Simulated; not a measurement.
**LuAlP2 (ordered alloy on rocksalt lattice): testing the settings of optics runs**

Which of these optics inputs for LuAlP2 (ordered alloy on rocksalt lattice) end well? Each is run as it stands.

Method: plane waves, PAW; the settings change from run to run, as each input shows.

**1. The starting structure**

Symmetry: P4/mmm, No. 123, tetragonal system. Conventional cell: a = 3.755 Å, b = 3.755 Å, c = 5.432 Å, α = 90.00°, β = 90.00°, γ = 90.00°. Around Al (site symmetry 4/mmm) lie 6 P at 2.66 to 2.72 Å. Around P (site symmetry 4/mmm) lie 4 Lu at 2.66 Å and 2 Al at 2.72 Å. Lu (site symmetry 4/mmm) is surrounded by 6 P at 2.66 to 2.72 Å. P (site symmetry 4/mmm) has 4 Al at 2.66 Å and 2 Lu at 2.72 Å in its first shell of neighbours.

As a file:

```cif
data_structure
_symmetry_space_group_name_H-M 'P4/mmm'
_symmetry_Int_Tables_number 123
_cell_length_a 3.7551
_cell_length_b 3.7551
_cell_length_c 5.4323
_cell_angle_alpha 90.000
_cell_angle_beta 90.000
_cell_angle_gamma 90.000
_cell_volume 76.60
loop_
_atom_site_label
_atom_site_type_symbol
_atom_site_symmetry_multiplicity
_atom_site_Wyckoff_symbol
_atom_site_fract_x
_atom_site_fract_y
_atom_site_fract_z
_atom_site_occupancy
Al1 Al 1 a 0.00000 0.00000 0.00000 1
P1 P 1 b 0.00000 0.00000 0.50000 1
Lu1 Lu 1 d 0.50000 0.50000 0.50000 1
P2 P 1 c 0.50000 0.50000 0.00000 1
```

Cell and atoms come from an earlier r2SCAN relaxation. No run includes spin-orbit coupling, which matters for Lu.

For scale, an earlier run with the standard settings (PBE, 6×6×4, gaussian width 0.1 eV, scissors 0 eV) gave tallest peak of ε₂: 36.1 at 0.20 eV.

**2. Run 1**

input.yaml reads:

```yaml
crystal:
  lattice:
    - [3.7551134063, 0.0, 0.0]
    - [0.0, 3.7551134063, 0.0]
    - [0.0, 0.0, 5.4322892763]
  atoms:
    - { symbol: Al, position: [0.0, 0.0, 0.0] }
    - { symbol: P, position: [0.0, 0.0, 0.5] }
    - { symbol: Lu, position: [0.5, 0.5, 0.5] }
    - { symbol: P, position: [0.5, 0.5, 0.0] }
kpoints:
  mp_grid: { grid: [6, 6, 4] }
hamiltonian:
  xc: r2scan
scf:
  occupations: { method: fermi_dirac, width: 0.02 }
output:
  optics:
    e_range: [0, 30]
    de: 0.1
    sigma: 5
    scissors: 0
    scheme: gaussian
    drude_damping: 0.05
    bands: { spectra_wanted_up_to: 30 }
  write_density: true
  write_potential: true
  elf: true
  volumetric_format: npy
```

The run is started by

```
$ dft run input.yaml --threads 4 --pin off --max-ram 3686MiB --backend cpu --events-out ev --progress --plain --runs-dir out
```

The log of the run:

```text
Warning: RAYON_NUM_THREADS=4 ignored (pool sized by the plan → 4); use --threads N
Engine: dft, aarch64-unknown-linux-gnu
Pseudopotentials: kind: paw
Pseudopotential: Al, paw, valence charge 3, recommended cutoff 500 eV (meta_gga), Al.paw
Pseudopotential: P, paw, valence charge 5, recommended cutoff 500 eV (meta_gga), P.paw
Pseudopotential: Lu, paw, valence charge 25, recommended cutoff 500 eV (meta_gga), Lu.paw
Functional definition: r2SCAN
  parameter k0 = 0.174
  parameter k1 = 0.065
  parameter a1 = 4.9479
  exchange = r2scan_x(k0 = k0, k1 = k1, a1 = a1)
  correlation = r2scan_c
Crystal: 4 atoms, lattice volume = 76.600 Å³
Basis set: ecut = 500 eV, 1923 PW (Γ), exchange–correlation on 120×120×160 points (64 copies of the dense FFT grid, shifted against one another)
Bands: 23, of which v1, the nominal top of the filled ones, is band 19 counted from 1 (18 counted from 0)
Symmetry: 16 space group operations
Space group: P4/mmm (ITA 123), of the structure as read, at distance tolerance 4.2e-5 Å
k-points: 30 of 144
Non-local potential: Al, projectors of the file, l = 0: 2, l = 1: 2, l = 2: 1
Non-local potential: P, projectors of the file, l = 0: 2, l = 1: 2, l = 2: 2
Non-local potential: Lu, projectors of the file, l = 0: 3, l = 1: 2, l = 2: 2, l = 3: 3
PAW form: soft (Blöchl's): semilocal exchange-correlation on the pseudo side does not see the compensation charge
PAW frozen core: Al, regenerated for the run's functional (the file was generated under x = pbe(κ = 0.804, μ = 0.2195149727645171), c = pbe(β = 0.06672455060314922))
PAW frozen core: P, regenerated for the run's functional (the file was generated under x = pbe(κ = 0.804, μ = 0.2195149727645171), c = pbe(β = 0.06672455060314922))
PAW frozen core: Lu, regenerated for the run's functional (the file was generated under x = pbe(κ = 0.804, μ = 0.2195149727645171), c = pbe(β = 0.06672455060314922))
PAW one-centre angular grid: Al, 302 points (default); XC on 160 Gauss nodes
PAW one-centre angular grid: P, 302 points (default); XC on 160 Gauss nodes
PAW one-centre angular grid: Lu, 974 points (default); XC on 160 Gauss nodes
Initial density: superposition of atomic densities (neutral atoms: chi_scale 0, normalization atom), corrected by the library's trained network
Initial wavefunctions: pseudopotential atomic-orbital guess
Functional: x = r2scan, c = r2scan; τ floored in thin density (d = 2e-4 eV/Å³)
SCF iter   1: F=—  HF=-16806.068581 eV  |F-HF|=—  |Δ(HF+E_count)|=         —  Δρ=7.17e-3  dr2=3.77e-2  dr2_τ=3.86e-2  ethr=1.77e-3  ⟨swp⟩=6.9  Hψ=3349  notcnv=0
preconditioner: auto → Kerker (q_TF=auto, 2.427 Å⁻¹)  [metal: Δε(μ)=0.038 eV  Ē_g=7.910 eV  σ=0.020 eV  W_gap=0.43  n_scr=20 (ndim 8)  ℏωp=23.2 eV  f_vac=0.000  D(μ)=1.35/eV (n_scr^D=6)]
SCF iter   2: F=—  HF=-16806.137304 eV  |F-HF|=—  |Δ(HF+E_count)|=   6.87e-2  Δρ=5.91e-3  dr2=2.20e-2  dr2_τ=2.95e-3  ethr=9.93e-5  ⟨swp⟩=3.1  Hψ=1736  notcnv=0  defer=1
preconditioner: auto → Resta (q_TF=auto, 2.427 Å⁻¹)  ε∞=10.5  [insulator: Δε(μ)=0.050 eV  Ē_g=7.547 eV  σ=0.020 eV  W_gap=0.54  n_scr=20 (ndim 8)  ℏωp=23.2 eV  f_vac=0.000  D(μ)=1.22/eV (n_scr^D=6)  ε∞_Penn≈10.5]
SCF iter   3: F=—  HF=-16806.124377 eV  |F-HF|=—  |Δ(HF+E_count)|=   1.29e-2  Δρ=3.37e-3  dr2=9.40e-3  dr2_τ=1.54e-4  ethr=5.78e-5  ⟨swp⟩=2.6  Hψ=1428  notcnv=0  defer=1
SCF iter   4: F=—  HF=-16806.124030 eV  |F-HF|=—  |Δ(HF+E_count)|=   3.47e-4  Δρ=8.60e-4  dr2=7.87e-4  dr2_τ=3.16e-5  ethr=2.47e-5  ⟨swp⟩=2.8  Hψ=1518  notcnv=0  defer=1
SCF iter   5: F=—  HF=-16806.123941 eV  |F-HF|=—  |Δ(HF+E_count)|=   8.87e-5  Δρ=2.69e-4  dr2=6.75e-5  dr2_τ=1.27e-6  ethr=2.07e-6  ⟨swp⟩=2.0  Hψ=1120  notcnv=0  defer=1
SCF iter   6: F=—  HF=-16806.123939 eV  |F-HF|=—  |Δ(HF+E_count)|=   2.59e-6  Δρ=5.19e-5  dr2=2.34e-6  dr2_τ=4.24e-8  ethr=1.78e-7  ⟨swp⟩=2.0  Hψ=1132  notcnv=0  defer=1
SCF iter   7: F=—  HF=-16806.123938 eV  |F-HF|=—  |Δ(HF+E_count)|=   3.65e-7  Δρ=7.74e-6  dr2=5.49e-8  dr2_τ=7.10e-9  ethr=6.17e-9  ⟨swp⟩=2.0  Hψ=1138  notcnv=0  defer=1
SCF iter   8: F=—  HF=-16806.123938 eV  |F-HF|=—  |Δ(HF+E_count)|=   4.05e-8  Δρ=2.68e-6  dr2=6.53e-9  dr2_τ=9.03e-11  ethr=1.45e-10  ⟨swp⟩=2.0  Hψ=1250  notcnv=0  defer=1
SCF iter   9: F=—  HF=-16806.123938 eV  |F-HF|=—  |Δ(HF+E_count)|=   6.35e-9  Δρ=7.81e-7  dr2=6.88e-10  dr2_τ=4.17e-11  ethr=1.72e-11  ⟨swp⟩=2.0  Hψ=1130  notcnv=0  defer=1
SCF iter  10: F=—  HF=-16806.123938 eV  |F-HF|=—  |Δ(HF+E_count)|=  2.04e-10  Δρ=1.82e-7  dr2=2.40e-11  dr2_τ=3.60e-12  ethr=1.81e-12  ⟨swp⟩=2.2  Hψ=1132  notcnv=0  defer=1
SCF iter  11: F=-16806.123938 eV  HF=-16806.123938 eV  |F-HF|=1.09e-11  |Δ(HF+E_count)|=  3.64e-12  Δρ=1.10e-7  dr2=7.10e-12  dr2_τ=6.51e-13  ethr=1.00e-12  ⟨swp⟩=4.7  Hψ=2485  notcnv=0
SCF 1 converged in 11 iterations: F = -16806.123938 eV  dr2 = 7.10e-12
NSCF: frozen V_eff on 30 k-points
Optics k sum: 0 of 30 k-points
[...]
output.optics: what the bands over the 112 summed would add to eps1, eps2 and the energy-loss function is held between a lower and an upper bound (5 Lanczos steps). eps1, eps2 and their loss function (loss_summed_bands) are given on every row as the summed bands alone make them. Along an axis, on a row where the two bounds hold the loss function to about 1 % of the greater of itself and 0.5 % of |1/eps|, its cell (loss_completed) is given, with the completed eps1 and eps2 that it is formed of (a cell that is left empty reads nan in the table and null in the record). The two bounds hold it so along every axis on all 300 rows up to 30.000 eV. The run works to bound the rows up to 30.000 eV and no higher ones: a peak of the loss function over that energy may be left empty with no warning. To have the run work for it, set output.optics.bands.spectra_wanted_up_to to a higher energy. perfect_screening_sum, loss_f_sum_n_eff and, beside carriers, perfect_screening_limit are those of loss_summed_bands: over the bounded function the two sums would run over rows that are not all bounded, and lack what the bands left out lay past the top of the energy grid. Bounded is said of the bands left out alone, which are those that the basis at basis.ecutwfc holds: it says nothing of that cutoff, of the k-point mesh, of what the sum inside its cells errs by (eps2_relative_error), of the factors of all_electron_strengths, nor of how far the SCF is converged. The bands left out are taken at the k-points, and what their mean over the points' cells stands off that by is in neither bound: the run's estimate of it, which the test of a row counts in, is 0.03 % of |eps| at the most among the values given; where the mean stood off by over 0.5 % the points' spread read 0.1 to 3 times that
SCF converged after 11 iterations
Free energy (F): -16806.123938 eV
Harris-Foulkes:  -16806.123938 eV  (|F-HF|=1.09e-11)
Internal energy: -16806.122342 eV  (E = F + TS)
E sigma→0 (E₀):  -16806.123140 eV
Entropy (-TS):   -0.001596 eV (-0.399 meV/atom)
Fermi energy:    10.019122 eV
--- Per-component energies (eV) ---
  E_band       = -26.837427
  E_kinetic    = 586.859536
  E_local      = -8437.321146  (includes V_loc(G=0)·N_el)
  E_nonlocal   = 644.520067
  E_hartree    = 3634.648193
  E_xc         = -370.759429
  E_vxc        = -457.027759  (∫ρ·V_xc dr)
  E_paw        = -9007.738335  (= ΣΔE_a)
  E_vpaw       = 343.887932  (= ΣTr[D̂ρ^β])
  E_aug_tail   = 0.000013  (compensation charges beyond the density's cutoff)
  E_vtau       = 22.947707  (kinetic-family band-sum trace: ∫τ·v_τ [+ j·A + Jᵃ·Aᵃ] dr)
  E_ewald      = -3856.766972
  E_core_change = 0.435731  (= ΣΔE_core)
  E_smearing   = -0.001596  (= −TS)
  E_closure    = 0.000000  (closes the sum)
  Σ components = -16806.123938   (vs F -16806.123938, Δ=0.00e0)
--- Band table (eV; the first three rows and the last of 30) ---
  k-point 0: bands = ["-46.9228", "-17.0458", "-16.9694", "-16.9694", "-2.2480", "0.0300", "5.4362", "5.7909", "5.7909", "5.8404", "5.8843", "5.8885", "5.8885", "5.9013", "8.3649", "8.3649", "9.9460", "10.2711", "10.7576", "10.7576", "10.7725", "13.2909", "13.2909"]
  k-point 1: bands = ["-46.9229", "-17.0499", "-16.9694", "-16.9694", "-1.9552", "-0.3482", "5.6279", "5.7914", "5.7914", "5.8836", "5.8959", "5.8959", "5.9012", "5.9305", "8.3742", "8.3742", "8.9293", "10.3426", "10.3426", "10.3636", "11.1045", "13.4538", "14.2602"]
  k-point 2: bands = ["-46.9228", "-17.0540", "-16.9693", "-16.9693", "-1.2652", "-1.1248", "5.7305", "5.7919", "5.7919", "5.8828", "5.9010", "5.9037", "5.9037", "6.7399", "7.1843", "8.3844", "8.3844", "10.0467", "10.0467", "10.4667", "12.7927", "13.4784", "14.0863"]
  k-point 29: bands = ["-46.9156", "-17.0940", "-17.0940", "-17.0277", "-0.0733", "0.8864", "5.3037", "5.4894", "5.4894", "5.8410", "5.8410", "5.8949", "5.8949", "5.9108", "5.9240", "6.1134", "7.4833", "7.7123", "7.7123", "12.5385", "13.6261", "13.6261", "13.9540"]
```

Wall time 1.7 min (4 threads of Arm Neoverse V2, shared host); peak memory 1.1 GiB.

optics.tsv begins:

```
# eps2_relative_error = 0.0000
# drude_weight_relative_error = 0.0171
# drude_damping_ev = 5e-2
# drude_plasma_energy_squared_ev2(xx yy zz xy xz yz) = 10.888198 10.888198 9.968949 0.000000 0.000000 0.000000
# drude_plasma_energy_ev(xx yy zz) = 3.299727 3.299727 3.157364
# f_sum_n_eff(xx yy zz) = 26.025901 26.025901 25.981529 of n_electrons = 38.000000
# n_bands = 112
# n_bands_set_by = photon_energy
# valid_up_to_ev = 40.056462
```

The dielectric function from optics.tsv (yy equals xx), one row in 7:

```tsv
E (eV)	ε₂ xx	ε₂ zz	ε₁ xx	ε₁ zz
0.10	435.77	399.01	-859.94	-786.42
0.80	3.01	2.93	-6.08	-4.68
1.50	3.69	3.69	5.42	5.79
2.20	4.95	4.97	7.08	7.22
2.90	6.02	6.04	6.86	6.91
3.60	6.79	6.81	5.99	5.98
4.30	7.24	7.25	4.85	4.81
5.00	7.38	7.37	3.64	3.57
5.70	7.24	7.20	2.48	2.39
6.40	6.88	6.81	1.43	1.34
7.10	6.36	6.26	0.54	0.46
7.80	5.73	5.61	-0.16	-0.23
8.50	5.06	4.92	-0.69	-0.73
9.20	4.38	4.23	-1.04	-1.05
9.90	3.72	3.58	-1.25	-1.23
10.60	3.13	2.99	-1.35	-1.29
11.30	2.59	2.48	-1.35	-1.27
12.00	2.13	2.04	-1.28	-1.19
12.70	1.74	1.67	-1.17	-1.07
13.40	1.41	1.37	-1.04	-0.94
14.10	1.14	1.12	-0.89	-0.79
14.80	0.93	0.92	-0.73	-0.64
15.50	0.75	0.76	-0.58	-0.50
16.20	0.61	0.62	-0.44	-0.37
16.90	0.50	0.52	-0.30	-0.25
17.60	0.41	0.43	-0.18	-0.13
18.30	0.34	0.36	-0.06	-0.02
19.00	0.28	0.30	0.04	0.08
19.70	0.23	0.25	0.14	0.17
20.40	0.20	0.22	0.23	0.26
21.10	0.17	0.19	0.32	0.34
21.80	0.15	0.16	0.39	0.41
22.50	0.14	0.15	0.47	0.49
23.20	0.13	0.14	0.54	0.55
23.90	0.13	0.14	0.60	0.62
24.60	0.14	0.15	0.66	0.68
25.30	0.15	0.17	0.72	0.73
26.00	0.18	0.19	0.76	0.78
26.70	0.20	0.22	0.80	0.82
27.40	0.24	0.26	0.84	0.85
28.10	0.27	0.29	0.86	0.87
28.80	0.31	0.33	0.87	0.88
29.50	0.35	0.37	0.87	0.87
```

**Diagnosis.** The run ends without an error, but its result can't be used. A broadening of 5 eV washes out every line. Cure: take about 0.1 eV.

**3. Run 2**

input.yaml: that of step 2 with these lines changed.

```diff
@@ -18,12 +18,9 @@
   optics:
-    e_range: [0, 30]
-    de: 0.1
-    sigma: 5
+    e_range: [0, 20]
+    de: 0.2
+    sigma: 0.05
     scissors: 0
     scheme: gaussian
-    drude_damping: 0.05
-    bands: { spectra_wanted_up_to: 30 }
-  write_density: true
-  write_potential: true
-  elf: true
-  volumetric_format: npy
+    drude_damping: 0.2
+    bands: { spectra_wanted_up_to: 20 }
+    kdotp_interpolation: "off"
```

The run is started by

```
$ dft run input.yaml --threads 4 --pin off --max-ram 3686MiB --backend cpu --events-out ev --progress --plain --runs-dir out
```

The log of the run:

```text
Warning: RAYON_NUM_THREADS=4 ignored (pool sized by the plan → 4); use --threads N
[... 11 set-up lines as earlier in the session ...]
Crystal: 4 atoms, lattice volume = 76.600 Å³
Basis set: ecut = 500 eV, 1923 PW (Γ), exchange–correlation on 120×120×160 points (64 copies of the dense FFT grid, shifted against one another)
Bands: 23, of which v1, the nominal top of the filled ones, is band 19 counted from 1 (18 counted from 0)
[... 2 set-up lines as earlier in the session ...]
k-points: 30 of 144
[... 13 set-up lines as earlier in the session ...]
SCF iter   1: F=—  HF=-16806.068581 eV  |F-HF|=—  |Δ(HF+E_count)|=         —  Δρ=7.17e-3  dr2=3.77e-2  dr2_τ=3.86e-2  ethr=1.77e-3  ⟨swp⟩=6.9  Hψ=3349  notcnv=0
preconditioner: auto → Kerker (q_TF=auto, 2.427 Å⁻¹)  [metal: Δε(μ)=0.038 eV  Ē_g=7.910 eV  σ=0.020 eV  W_gap=0.43  n_scr=20 (ndim 8)  ℏωp=23.2 eV  f_vac=0.000  D(μ)=1.35/eV (n_scr^D=6)]
SCF iter   2: F=—  HF=-16806.137304 eV  |F-HF|=—  |Δ(HF+E_count)|=   6.87e-2  Δρ=5.91e-3  dr2=2.20e-2  dr2_τ=2.95e-3  ethr=9.93e-5  ⟨swp⟩=3.1  Hψ=1736  notcnv=0  defer=1
preconditioner: auto → Resta (q_TF=auto, 2.427 Å⁻¹)  ε∞=10.5  [insulator: Δε(μ)=0.050 eV  Ē_g=7.547 eV  σ=0.020 eV  W_gap=0.54  n_scr=20 (ndim 8)  ℏωp=23.2 eV  f_vac=0.000  D(μ)=1.22/eV (n_scr^D=6)  ε∞_Penn≈10.5]
SCF iter   3: F=—  HF=-16806.124377 eV  |F-HF|=—  |Δ(HF+E_count)|=   1.29e-2  Δρ=3.37e-3  dr2=9.40e-3  dr2_τ=1.54e-4  ethr=5.78e-5  ⟨swp⟩=2.6  Hψ=1428  notcnv=0  defer=1
SCF iter   4: F=—  HF=-16806.124030 eV  |F-HF|=—  |Δ(HF+E_count)|=   3.47e-4  Δρ=8.60e-4  dr2=7.87e-4  dr2_τ=3.16e-5  ethr=2.47e-5  ⟨swp⟩=2.8  Hψ=1518  notcnv=0  defer=1
SCF iter   5: F=—  HF=-16806.123941 eV  |F-HF|=—  |Δ(HF+E_count)|=   8.87e-5  Δρ=2.69e-4  dr2=6.75e-5  dr2_τ=1.27e-6  ethr=2.07e-6  ⟨swp⟩=2.0  Hψ=1120  notcnv=0  defer=1
SCF iter   6: F=—  HF=-16806.123939 eV  |F-HF|=—  |Δ(HF+E_count)|=   2.59e-6  Δρ=5.19e-5  dr2=2.34e-6  dr2_τ=4.24e-8  ethr=1.78e-7  ⟨swp⟩=2.0  Hψ=1132  notcnv=0  defer=1
SCF iter   7: F=—  HF=-16806.123938 eV  |F-HF|=—  |Δ(HF+E_count)|=   3.65e-7  Δρ=7.74e-6  dr2=5.49e-8  dr2_τ=7.10e-9  ethr=6.17e-9  ⟨swp⟩=2.0  Hψ=1138  notcnv=0  defer=1
SCF iter   8: F=—  HF=-16806.123938 eV  |F-HF|=—  |Δ(HF+E_count)|=   4.05e-8  Δρ=2.68e-6  dr2=6.53e-9  dr2_τ=9.03e-11  ethr=1.45e-10  ⟨swp⟩=2.0  Hψ=1250  notcnv=0  defer=1
SCF iter   9: F=—  HF=-16806.123938 eV  |F-HF|=—  |Δ(HF+E_count)|=   6.35e-9  Δρ=7.81e-7  dr2=6.88e-10  dr2_τ=4.17e-11  ethr=1.72e-11  ⟨swp⟩=2.0  Hψ=1130  notcnv=0  defer=1
SCF iter  10: F=—  HF=-16806.123938 eV  |F-HF|=—  |Δ(HF+E_count)|=  2.04e-10  Δρ=1.82e-7  dr2=2.40e-11  dr2_τ=3.60e-12  ethr=1.81e-12  ⟨swp⟩=2.2  Hψ=1132  notcnv=0  defer=1
SCF iter  11: F=-16806.123938 eV  HF=-16806.123938 eV  |F-HF|=1.09e-11  |Δ(HF+E_count)|=  3.64e-12  Δρ=1.10e-7  dr2=7.10e-12  dr2_τ=6.51e-13  ethr=1.00e-12  ⟨swp⟩=4.7  Hψ=2485  notcnv=0
SCF 1 converged in 11 iterations: F = -16806.123938 eV  dr2 = 7.10e-12
NSCF: frozen V_eff on 30 k-points
SCF converged after 11 iterations
Free energy (F): -16806.123938 eV
Harris-Foulkes:  -16806.123938 eV  (|F-HF|=1.09e-11)
Internal energy: -16806.122342 eV  (E = F + TS)
E sigma→0 (E₀):  -16806.123140 eV
Entropy (-TS):   -0.001596 eV (-0.399 meV/atom)
Fermi energy:    10.019122 eV
--- Per-component energies (eV) ---
  E_band       = -26.837427
  E_kinetic    = 586.859536
  E_local      = -8437.321146  (includes V_loc(G=0)·N_el)
  E_nonlocal   = 644.520067
  E_hartree    = 3634.648193
  E_xc         = -370.759429
  E_vxc        = -457.027759  (∫ρ·V_xc dr)
  E_paw        = -9007.738335  (= ΣΔE_a)
  E_vpaw       = 343.887932  (= ΣTr[D̂ρ^β])
  E_aug_tail   = 0.000013  (compensation charges beyond the density's cutoff)
  E_vtau       = 22.947707  (kinetic-family band-sum trace: ∫τ·v_τ [+ j·A + Jᵃ·Aᵃ] dr)
  E_ewald      = -3856.766972
  E_core_change = 0.435731  (= ΣΔE_core)
  E_smearing   = -0.001596  (= −TS)
  E_closure    = 0.000000  (closes the sum)
  Σ components = -16806.123938   (vs F -16806.123938, Δ=0.00e0)
--- Band table (eV; the first three rows and the last of 30) ---
  k-point 0: bands = ["-46.9228", "-17.0458", "-16.9694", "-16.9694", "-2.2480", "0.0300", "5.4362", "5.7909", "5.7909", "5.8404", "5.8843", "5.8885", "5.8885", "5.9013", "8.3649", "8.3649", "9.9460", "10.2711", "10.7576", "10.7576", "10.7725", "13.2909", "13.2909"]
  k-point 1: bands = ["-46.9229", "-17.0499", "-16.9694", "-16.9694", "-1.9552", "-0.3482", "5.6279", "5.7914", "5.7914", "5.8836", "5.8959", "5.8959", "5.9012", "5.9305", "8.3742", "8.3742", "8.9293", "10.3426", "10.3426", "10.3636", "11.1045", "13.4538", "14.2602"]
  k-point 2: bands = ["-46.9228", "-17.0540", "-16.9693", "-16.9693", "-1.2652", "-1.1248", "5.7305", "5.7919", "5.7919", "5.8828", "5.9010", "5.9037", "5.9037", "6.7399", "7.1843", "8.3844", "8.3844", "10.0467", "10.0467", "10.4667", "12.7927", "13.4784", "14.0863"]
  k-point 29: bands = ["-46.9156", "-17.0940", "-17.0940", "-17.0277", "-0.0733", "0.8864", "5.3037", "5.4894", "5.4894", "5.8410", "5.8410", "5.8949", "5.8949", "5.9108", "5.9240", "6.1134", "7.4833", "7.7123", "7.7123", "12.5385", "13.6261", "13.6261", "13.9540"]
```

Run time: 12 s. Hardware: 4 threads of Arm Neoverse V2, shared host; peak memory 0.63 GiB.

The dielectric function from optics.tsv (yy equals xx), one row in 7 (narrow peaks fall between the rows):

```
E (eV)  ε₂ xx   ε₂ zz   ε₁ xx    ε₁ zz
  0.20  33.33  765.22   -8.59  -746.09
  1.60   2.57    8.15   17.96    -1.35
  3.00  34.94    2.36  -33.26     4.79
  4.40  17.27    8.18   -1.03   -12.46
  5.80   9.84   16.29   -5.67    -9.27
  7.20   3.16    2.12   -3.90    -4.28
  8.60   5.59    2.01   -1.86    -5.19
 10.00   2.61    1.81   -1.74    -1.79
 11.40   1.02    0.37   -2.02    -3.42
 12.80   0.71    0.75   -1.09    -1.02
 14.20   0.39    0.70   -0.49    -0.22
 15.60   0.45    0.72   -0.46    -1.26
 17.00   0.09    0.17   -0.21    -0.23
 18.40   0.27    0.26    0.13    -0.16
 19.80   0.11    0.09    0.22     0.08
```

[end of part 1 of 2]
